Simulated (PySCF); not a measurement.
# C3H8AlFO: core binding energies at several levels of theory

How much do the core binding energies of C3H8AlFO (`CC[O][Al]([CH3])[F]`) depend on the level of theory, and what does each level cost?

Programs: PySCF 2.14.0, with density-fitted response routines of our own. Each step states its level of theory. These are calculated values for one molecule in the gas phase, unless marked as measured. Atoms count from 0, in the outputs and in this text.

**1. The molecule as given**

14 atoms, charge 0, multiplicity 1; geometry from: GFN2-xTB. The atoms were then displaced at random by about 0.01 Å, so the start is not that level's minimum.

Bonds of the start (Å): C0–C1 1.49, C1–O2 1.39, O2–Al3 1.69, Al3–C4 1.95, Al3–F5 1.67, C0–H6 1.11, C0–H7 1.08, C0–H8 1.11, C1–H9 1.10, C1–H10 1.09, C4–H11 1.10, C4–H12 1.07, C4–H13 1.10.

**2. Relaxing the molecule at PBE0-D3(BJ)/def2-SVP**

The job: settings as JSON, then the geometry in Å.

```
{"job": {"xc": "PBE0", "basis": "def2-SVP", "d3": "d3bj", "grid": 1, "shake": 0.01, "kind": "geom"}, "charge": 0, "multiplicity": 1}
C     -2.480000    -0.236400     0.282150
C     -1.246370    -0.873290    -0.272010
O     -0.128430    -0.094540    -0.021040
Al     1.150700     0.944460     0.347580
C      2.920890     0.260620     0.801170
F      0.813630     2.578150     0.307550
H     -2.629410     0.760110    -0.186810
H     -3.351270    -0.829510     0.069960
H     -2.406590    -0.062290     1.371370
H     -1.104490    -1.857000     0.201800
H     -1.342300    -1.007200    -1.345220
H      3.639740     1.088320     0.909170
H      3.260460    -0.413460     0.043760
H      2.896280    -0.273070     1.762850
```

The run is started by

```bash
$ OMP_NUM_THREADS=1 python probes_run.py task.json out
```

The driver reads the jobs from task.json and runs them one after another.

The program printed:

```text
step   0  E = -536.03019656  max force = 0.024265
step   1  E = -536.03358874  max force = 0.005064
step   2  E = -536.03388542  max force = 0.002156
step   3  E = -536.03402557  max force = 0.002087
step   4  E = -536.03442164  max force = 0.002929
step   5  E = -536.03452556  max force = 0.007617
step   6  E = -536.03496829  max force = 0.004045
step   7  E = -536.03521030  max force = 0.003032
step   8  E = -536.03545247  max force = 0.001185
step   9  E = -536.03548949  max force = 0.000502
step  10  E = -536.03550291  max force = 0.000405
optimisation converged
```

Run time: 73 s. Hardware: 1 thread of Arm Neoverse V1, shared host; peak memory 0.53 GiB.

Relaxation path:

```tsv
step	energy from step 0 (eV)	largest force component (eV/Å)
0	0.0000	1.2478
1	-0.0923	0.2604
2	-0.1004	0.1109
3	-0.1042	0.1073
4	-0.1150	0.1506
5	-0.1178	0.3917
6	-0.1298	0.2080
7	-0.1364	0.1559
8	-0.1430	0.0609
9	-0.1440	0.0258
10	-0.1444	0.0208
```

Close pairs (by a distance rule), those that changed most:

```tsv
bond	before (Å)	after (Å)	change (Å)
C4–H12	1.069	1.102	+0.032
C0–H7	1.075	1.101	+0.026
C0–C1	1.495	1.516	+0.022
C1–H10	1.086	1.107	+0.021
Al3–C4	1.951	1.932	-0.019
C0–H6	1.111	1.101	-0.010
C1–O2	1.385	1.394	+0.009
C1–H9	1.101	1.105	+0.004
```

The final coordinates are the input of the step that follows.

```tsv
at the end point	value
point group (found at 0.08 Å tolerance)	C1
rotational constants (GHz, main isotopes)	4.772, 1.659, 1.308
dipole moment (D)	1.07
```

**3. Core-electron binding energies: SCAN, X2C**

The job: settings as JSON, then the geometry in Å.

```
{"job": {"kind": "xps"}, "charge": 0, "multiplicity": 1}
C     -2.287878    -0.150592     0.380976
C     -1.257009    -1.027844    -0.302521
O      0.054825    -0.669453     0.004224
Al     1.018251     0.688386     0.282151
C      2.869013     0.489594     0.799575
F      0.339517     2.202660     0.093208
H     -2.171599     0.902643     0.080618
H     -3.309992    -0.470701     0.125427
H     -2.178306    -0.207888     1.475935
H     -1.410898    -2.080743    -0.003442
H     -1.408405    -0.992723    -1.398592
H      3.406962     1.449057     0.807916
H      3.393564    -0.198968     0.117931
H      2.937965     0.052877     1.809449
```

Level: delta-SCF UKS SCAN, pcX-2 on the ionised atom, pcseg-1 elsewhere, spin-free X2C.

The program printed:

```text
ground state, core basis on atom 0 (C), 159 functions
  cycle   1  E = -536.96841502  |g| = 9.85e-01
  cycle   2  E = -536.47977530  |g| = 1.85e+00
  cycle   3  E = -537.14892375  |g| = 2.77e-01
  cycle   4  E = -537.16586257  |g| = 6.99e-02
  cycle   5  E = -537.16662067  |g| = 3.40e-02
  cycle   6  E = -537.16681790  |g| = 9.10e-03
  cycle   7  E = -537.16683661  |g| = 1.38e-03
  cycle   8  E = -537.16683489  |g| = 6.90e-04
  cycle   9  E = -537.16683536  |g| = 1.16e-04
  E(ground) = -537.20372348 Eh
hole in C 1s of atom 0
  cycle   1  E = -525.93096464  |g| = 1.50e+00
  cycle   2  E = -525.37916484  |g| = 1.74e+00
  cycle   3  E = -526.43846787  |g| = 3.52e-01
  cycle   4  E = -526.45929977  |g| = 2.63e-01
  cycle   5  E = -526.48490983  |g| = 4.48e-02
  cycle   6  E = -526.48551308  |g| = 1.70e-02
  cycle   7  E = -526.48558397  |g| = 9.96e-03
  cycle   8  E = -526.48561898  |g| = 2.10e-03
  cycle   9  E = -526.48562201  |g| = 1.13e-03
  cycle  10  E = -526.48562250  |g| = 4.73e-04
  E(ion) = -526.52173320 Eh   <S^2> = 0.7675   hole on atom = 1.000   binding energy = 290.672 eV
ground state, core basis on atom 1 (C), 159 functions
  cycle   1  E = -537.16932071  |g| = 5.84e-02
  cycle   2  E = -537.16926717  |g| = 2.45e-02
  cycle   3  E = -537.16927056  |g| = 2.50e-02
  cycle   4  E = -537.16940542  |g| = 6.40e-03
  cycle   5  E = -537.16941571  |g| = 4.36e-04
  E(ground) = -537.20554339 Eh
hole in C 1s of atom 1
  cycle   1  E = -525.87611200  |g| = 1.50e+00
  cycle   2  E = -523.56384874  |g| = 2.50e+00
  cycle   3  E = -526.18151867  |g| = 7.27e-01
  cycle   4  E = -526.35354732  |g| = 4.54e-01
  cycle   5  E = -526.42493686  |g| = 1.31e-01
  cycle   6  E = -526.43029933  |g| = 5.11e-02
  cycle   7  E = -526.43150289  |g| = 1.50e-02
  cycle   8  E = -526.43159256  |g| = 7.76e-03
  cycle   9  E = -526.43161477  |g| = 2.65e-03
  cycle  10  E = -526.43162117  |g| = 1.12e-03
  cycle  11  E = -526.43162287  |g| = 2.66e-04
  E(ion) = -526.46707779 Eh   <S^2> = 0.7716   hole on atom = 1.000   binding energy = 292.209 eV
ground state, core basis on atom 2 (O), 159 functions
  cycle   1  E = -537.19981561  |g| = 1.04e-01
  cycle   2  E = -537.19829050  |g| = 1.07e-01
  cycle   3  E = -537.19971427  |g| = 5.91e-02
  cycle   4  E = -537.20031215  |g| = 4.98e-03
  cycle   5  E = -537.20031629  |g| = 1.61e-03
  cycle   6  E = -537.20031584  |g| = 2.98e-04
  E(ground) = -537.23432096 Eh
hole in O 1s of atom 2
  cycle   1  E = -516.61598699  |g| = 2.23e+00
  cycle   2  E = -516.12319293  |g| = 2.23e+00
  cycle   3  E = -517.38708900  |g| = 4.30e-01
  cycle   4  E = -517.42078061  |g| = 2.56e-01
  cycle   5  E = -517.44504059  |g| = 7.41e-02
  cycle   6  E = -517.44641443  |g| = 2.99e-02
  cycle   7  E = -517.44683106  |g| = 5.23e-03
  cycle   8  E = -517.44684268  |g| = 2.23e-03
  cycle   9  E = -517.44684687  |g| = 7.44e-04
  cycle  10  E = -517.44684677  |g| = 1.65e-04
  E(ion) = -517.48099029 Eh   <S^2> = 0.7620   hole on atom = 1.000   binding energy = 537.516 eV
ground state, core basis on atom 3 (Al), 170 functions
  cycle   1  E = -537.24800724  |g| = 2.53e-01
  cycle   2  E = -537.24556834  |g| = 1.46e-01
  cycle   3  E = -537.24481075  |g| = 1.53e-01
  cycle   4  E = -537.24924698  |g| = 1.74e-02
  cycle   5  E = -537.24928610  |g| = 4.57e-03
  cycle   6  E = -537.24928918  |g| = 6.50e-04
  cycle   7  E = -537.24929023  |g| = 2.59e-04
  E(ground) = -537.24921210 Eh
hole in Al 1s of atom 3
  cycle   1  E = -478.66053108  |g| = 3.97e+00
  cycle   2  E = -478.62891440  |g| = 2.11e+00
  cycle   3  E = -479.20507603  |g| = 9.39e-01
  cycle   4  E = -479.56999397  |g| = 4.38e-01
  cycle   5  E = -479.62926270  |g| = 1.59e-01
  cycle   6  E = -479.64007867  |g| = 6.10e-02
  cycle   7  E = -479.64132654  |g| = 2.91e-02
  cycle   8  E = -479.64158046  |g| = 1.07e-02
  cycle   9  E = -479.64163111  |g| = 1.38e-03
  cycle  10  E = -479.64163178  |g| = 6.28e-04
  cycle  11  E = -479.64163180  |g| = 2.23e-04
  E(ion) = -479.64491799 Eh   <S^2> = 0.7520   hole on atom = 1.000   binding energy = 1567.493 eV
hole in Al 2p of atom 3
  cycle   1  E = -533.99643429  |g| = 1.07e+00
  cycle   2  E = -533.88073337  |g| = 1.02e+00
  cycle   3  E = -534.16863364  |g| = 4.45e-01
  cycle   4  E = -534.25142602  |g| = 1.35e-01
  cycle   5  E = -534.25651106  |g| = 6.76e-02
  cycle   6  E = -534.25811410  |g| = 3.31e-02
  cycle   7  E = -534.25852900  |g| = 1.04e-02
  cycle   8  E = -534.25856459  |g| = 3.56e-03
  cycle   9  E = -534.25857001  |g| = 5.67e-04
  cycle  10  E = -534.25857116  |g| = 2.81e-04
  E(ion) = -534.26554632 Eh   <S^2> = 0.7537   hole on atom = 1.004   binding energy = 81.190 eV
  2p3/2 = 80.765 eV   2p1/2 = 81.306 eV
ground state, core basis on atom 4 (C), 159 functions
  cycle   1  E = -537.16742978  |g| = 6.20e-02
  cycle   2  E = -537.16730815  |g| = 3.86e-02
  cycle   3  E = -537.16740456  |g| = 3.23e-02
  cycle   4  E = -537.16758832  |g| = 5.58e-03
  cycle   5  E = -537.16759638  |g| = 1.30e-03
  cycle   6  E = -537.16759820  |g| = 3.75e-04
  E(ground) = -537.20454308 Eh
hole in C 1s of atom 4
  cycle   1  E = -525.94059774  |g| = 1.50e+00
  cycle   2  E = -525.50432618  |g| = 1.66e+00
  cycle   3  E = -526.47036674  |g| = 3.08e-01
  cycle   4  E = -526.48751416  |g| = 2.22e-01
  cycle   5  E = -526.50463614  |g| = 4.14e-02
  cycle   6  E = -526.50509304  |g| = 1.86e-02
  cycle   7  E = -526.50518286  |g| = 1.08e-02
  cycle   8  E = -526.50522481  |g| = 2.32e-03
  cycle   9  E = -526.50522748  |g| = 8.73e-04
  cycle  10  E = -526.50522817  |g| = 3.23e-04
  E(ion) = -526.54055959 Eh   <S^2> = 0.7663   hole on atom = 1.000   binding energy = 290.182 eV
ground state, core basis on atom 5 (F), 159 functions
  cycle   1  E = -537.21005346  |g| = 1.25e-01
  cycle   2  E = -537.20917327  |g| = 9.91e-02
  cycle   3  E = -537.20978280  |g| = 7.07e-02
  cycle   4  E = -537.21043649  |g| = 6.43e-03
  cycle   5  E = -537.21044273  |g| = 2.19e-03
  cycle   6  E = -537.21044379  |g| = 3.54e-04
  E(ground) = -537.25076809 Eh
hole in F 1s of atom 5
  cycle   1  E = -510.90754875  |g| = 2.58e+00
  cycle   2  E = -510.89413523  |g| = 2.10e+00
  cycle   3  E = -511.73080040  |g| = 4.22e-01
  cycle   4  E = -511.66397644  |g| = 5.65e-01
  cycle   5  E = -511.79598660  |g| = 6.84e-02
  cycle   6  E = -511.79762519  |g| = 3.72e-02
  cycle   7  E = -511.79843639  |g| = 3.27e-03
  cycle   8  E = -511.79844027  |g| = 1.39e-03
  cycle   9  E = -511.79844186  |g| = 6.26e-04
  cycle  10  E = -511.79844240  |g| = 1.20e-04
  E(ion) = -511.84597903 Eh   <S^2> = 0.7567   hole on atom = 1.000   binding energy = 691.300 eV
```

Wall time 52 s (1 thread of Arm Neoverse V1, shared host); peak memory 0.71 GiB.

Binding energies by hole, beside the orbital energy of the ground state; the difference holds orbital relaxation and, for a density functional, its self-interaction error:

```tsv
hole	stands for	environment	ΔSCF (eV; 2p as the shell's mean)	−ε (eV)	⟨S²⟩
C1s on C0	C0	methyl carbon	290.67	273.4	0.768
C1s on C1	C1	sp3 CH2 bonded to O	292.21	275.0	0.772
O1s on O2	O2	oxygen bonded to C, Al	537.52	516.1	0.762
Al1s on Al3	Al3	aluminium bonded to C, F, O	1567.49	1518.2	0.752
Al2p on Al3	Al3	aluminium bonded to C, F, O	80.95	70.7	0.754
C1s on C4	C4	methyl carbon bonded to Al	290.18	273.2	0.766
F1s on F5	F5	fluorine bonded to Al	691.30	665.3	0.757
```

With the spin-orbit splitting: Al3 2p3/2 80.76, 2p1/2 81.31 eV. The table gives each 2p level as the mean over the whole 2p shell (two parts 2p3/2, one part 2p1/2), which differs a little from the single hole in the log.

**4. X-ray photoelectron lines: B3LYP, X2C**

Settings changed since step 3:

```diff
@@ -1,2 +1,2 @@
-{"job": {"kind": "xps"}, "charge": 0, "multiplicity": 1}
+{"job": {"kind": "xps", "xc": "B3LYP"}, "charge": 0, "multiplicity": 1}
 C     -2.287878    -0.150592     0.380976
```

Method: delta-SCF UKS B3LYP, pcX-2 on the ionised atom, pcseg-1 elsewhere, spin-free X2C.

The program printed:

```text
ground state, core basis on atom 0 (C), 159 functions
  cycle   1  E = -537.14815173  |g| = 9.52e-01
  cycle   2  E = -536.80064364  |g| = 1.66e+00
  cycle   3  E = -537.31903372  |g| = 1.89e-01
  cycle   4  E = -537.32622730  |g| = 6.09e-02
  cycle   5  E = -537.32688921  |g| = 1.96e-02
  cycle   6  E = -537.32695289  |g| = 4.33e-03
  cycle   7  E = -537.32695633  |g| = 6.88e-04
  cycle   8  E = -537.32695779  |g| = 2.81e-04
  E(ground) = -537.32666940 Eh
hole in C 1s of atom 0
  cycle   1  E = -526.09423207  |g| = 1.51e+00
  cycle   2  E = -525.67270043  |g| = 1.67e+00
  cycle   3  E = -526.61076869  |g| = 2.80e-01
  cycle   4  E = -526.62912151  |g| = 1.81e-01
  cycle   5  E = -526.64095383  |g| = 2.46e-02
  cycle   6  E = -526.64118466  |g| = 7.43e-03
  cycle   7  E = -526.64120282  |g| = 2.91e-03
  cycle   8  E = -526.64120763  |g| = 8.58e-04
  cycle   9  E = -526.64120819  |g| = 5.84e-04
  cycle  10  E = -526.64120824  |g| = 1.30e-04
  E(ion) = -526.64090942 Eh   <S^2> = 0.7598   hole on atom = 1.000   binding energy = 290.774 eV
ground state, core basis on atom 1 (C), 159 functions
  cycle   1  E = -537.32845584  |g| = 4.35e-02
  cycle   2  E = -537.32842826  |g| = 2.08e-02
  cycle   3  E = -537.32846630  |g| = 1.57e-02
  cycle   4  E = -537.32851480  |g| = 3.09e-03
  cycle   5  E = -537.32851648  |g| = 2.52e-04
  E(ground) = -537.32836619 Eh
hole in C 1s of atom 1
  cycle   1  E = -526.03869952  |g| = 1.51e+00
  cycle   2  E = -524.77110412  |g| = 2.18e+00
  cycle   3  E = -526.50647751  |g| = 4.12e-01
  cycle   4  E = -526.55253239  |g| = 2.85e-01
  cycle   5  E = -526.58608474  |g| = 7.07e-02
  cycle   6  E = -526.58776971  |g| = 2.27e-02
  cycle   7  E = -526.58799161  |g| = 4.59e-03
  cycle   8  E = -526.58800518  |g| = 2.00e-03
  cycle   9  E = -526.58800703  |g| = 1.21e-03
  cycle  10  E = -526.58800696  |g| = 3.53e-04
  E(ion) = -526.58773958 Eh   <S^2> = 0.7609   hole on atom = 1.000   binding energy = 292.267 eV
ground state, core basis on atom 2 (O), 159 functions
  cycle   1  E = -537.35805874  |g| = 7.04e-02
  cycle   2  E = -537.35770979  |g| = 5.68e-02
  cycle   3  E = -537.35802556  |g| = 3.72e-02
  cycle   4  E = -537.35825187  |g| = 3.36e-03
  cycle   5  E = -537.35825583  |g| = 6.69e-04
  cycle   6  E = -537.35825618  |g| = 1.11e-04
  E(ground) = -537.35825427 Eh
hole in O 1s of atom 2
  cycle   1  E = -516.78768407  |g| = 2.24e+00
  cycle   2  E = -516.42445534  |g| = 2.19e+00
  cycle   3  E = -517.58098358  |g| = 3.26e-01
  cycle   4  E = -517.60384446  |g| = 1.57e-01
  cycle   5  E = -517.61320594  |g| = 3.85e-02
  cycle   6  E = -517.61360476  |g| = 1.38e-02
  cycle   7  E = -517.61368859  |g| = 2.16e-03
  cycle   8  E = -517.61368975  |g| = 9.36e-04
  cycle   9  E = -517.61369071  |g| = 3.11e-04
  E(ion) = -517.61346713 Eh   <S^2> = 0.7569   hole on atom = 1.000   binding energy = 537.283 eV
ground state, core basis on atom 3 (Al), 170 functions
  cycle   1  E = -537.38055087  |g| = 1.46e-01
  cycle   2  E = -537.38017210  |g| = 7.71e-02
  cycle   3  E = -537.38026427  |g| = 6.82e-02
  cycle   4  E = -537.38110799  |g| = 1.06e-02
  cycle   5  E = -537.38112365  |g| = 1.65e-03
  cycle   6  E = -537.38112450  |g| = 2.34e-04
  E(ground) = -537.38138272 Eh
hole in Al 1s of atom 3
  cycle   1  E = -478.81915038  |g| = 4.02e+00
  cycle   2  E = -479.09561144  |g| = 1.96e+00
  cycle   3  E = -479.54362419  |g| = 7.92e-01
  cycle   4  E = -479.75596010  |g| = 4.02e-01
  cycle   5  E = -479.81057850  |g| = 1.12e-01
  cycle   6  E = -479.81561142  |g| = 4.13e-02
  cycle   7  E = -479.81616464  |g| = 1.19e-02
  cycle   8  E = -479.81621480  |g| = 3.80e-03
  cycle   9  E = -479.81622207  |g| = 3.42e-04
  E(ion) = -479.81652786 Eh   <S^2> = 0.7518   hole on atom = 1.000   binding energy = 1566.419 eV
hole in Al 2p of atom 3
  cycle   1  E = -534.13539272  |g| = 1.08e+00
  cycle   2  E = -534.15083461  |g| = 8.77e-01
  cycle   3  E = -534.34825118  |g| = 3.42e-01
  cycle   4  E = -534.39295425  |g| = 9.10e-02
  cycle   5  E = -534.39531894  |g| = 4.31e-02
  cycle   6  E = -534.39602959  |g| = 1.51e-02
  cycle   7  E = -534.39611670  |g| = 3.10e-03
  cycle   8  E = -534.39612028  |g| = 7.83e-04
  cycle   9  E = -534.39612051  |g| = 1.91e-04
  E(ion) = -534.39642814 Eh   <S^2> = 0.7526   hole on atom = 1.003   binding energy = 81.225 eV
  2p3/2 = 80.947 eV   2p1/2 = 81.399 eV
ground state, core basis on atom 4 (C), 159 functions
  cycle   1  E = -537.32722265  |g| = 4.74e-02
  cycle   2  E = -537.32713636  |g| = 3.43e-02
  cycle   3  E = -537.32726664  |g| = 2.20e-02
  cycle   4  E = -537.32735414  |g| = 2.82e-03
  cycle   5  E = -537.32735525  |g| = 1.06e-03
  cycle   6  E = -537.32735719  |g| = 1.65e-04
  E(ground) = -537.32735564 Eh
hole in C 1s of atom 4
  cycle   1  E = -526.10097428  |g| = 1.51e+00
  cycle   2  E = -525.73825737  |g| = 1.62e+00
  cycle   3  E = -526.63538783  |g| = 2.45e-01
  cycle   4  E = -526.65217683  |g| = 1.33e-01
  cycle   5  E = -526.65829975  |g| = 2.19e-02
  cycle   6  E = -526.65846611  |g| = 9.15e-03
  cycle   7  E = -526.65849486  |g| = 2.92e-03
  cycle   8  E = -526.65849942  |g| = 9.73e-04
  cycle   9  E = -526.65849953  |g| = 5.30e-04
  cycle  10  E = -526.65850009  |g| = 8.57e-05
  E(ion) = -526.65850869 Eh   <S^2> = 0.7596   hole on atom = 1.000   binding energy = 290.314 eV
ground state, core basis on atom 5 (F), 159 functions
  cycle   1  E = -537.37735325  |g| = 8.32e-02
  cycle   2  E = -537.37718069  |g| = 4.79e-02
  cycle   3  E = -537.37725536  |g| = 4.21e-02
  cycle   4  E = -537.37750622  |g| = 2.71e-03
  cycle   5  E = -537.37750834  |g| = 1.27e-03
  cycle   6  E = -537.37750840  |g| = 1.36e-04
  E(ground) = -537.37773333 Eh
hole in F 1s of atom 5
  cycle   1  E = -511.08189785  |g| = 2.60e+00
  cycle   2  E = -511.16716642  |g| = 2.07e+00
  cycle   3  E = -511.95162081  |g| = 3.08e-01
  cycle   4  E = -511.93141354  |g| = 3.54e-01
  cycle   5  E = -511.98149678  |g| = 3.48e-02
  cycle   6  E = -511.98197246  |g| = 1.41e-02
  cycle   7  E = -511.98208232  |g| = 1.04e-03
  cycle   8  E = -511.98208213  |g| = 5.67e-04
  cycle   9  E = -511.98208193  |g| = 1.59e-04
  E(ion) = -511.98268500 Eh   <S^2> = 0.7544   hole on atom = 1.000   binding energy = 691.034 eV
```

It took 66 s on 1 thread of Arm Neoverse V1, shared host; peak memory 0.82 GiB.

Binding energies by hole, beside the orbital energy of the ground state; the difference holds orbital relaxation and, for a density functional, its self-interaction error:

```tsv
hole	stands for	environment	ΔSCF (eV; 2p as the shell's mean)	−ε (eV)	⟨S²⟩
C1s on C0	C0	methyl carbon	290.77	276.8	0.760
C1s on C1	C1	sp3 CH2 bonded to O	292.27	278.3	0.761
O1s on O2	O2	oxygen bonded to C, Al	537.28	520.4	0.757
Al1s on Al3	Al3	aluminium bonded to C, F, O	1566.42	1527.4	0.752
Al2p on Al3	Al3	aluminium bonded to C, F, O	81.10	72.9	0.753
C1s on C4	C4	methyl carbon bonded to Al	290.31	276.6	0.760
F1s on F5	F5	fluorine bonded to Al	691.03	670.8	0.754
```

With the spin-orbit splitting: Al3 2p3/2 80.95, 2p1/2 81.40 eV. The table gives each 2p level as the mean over the whole 2p shell (two parts 2p3/2, one part 2p1/2), which differs a little from the single hole in the log.

(Continued in part 2 of 4.)
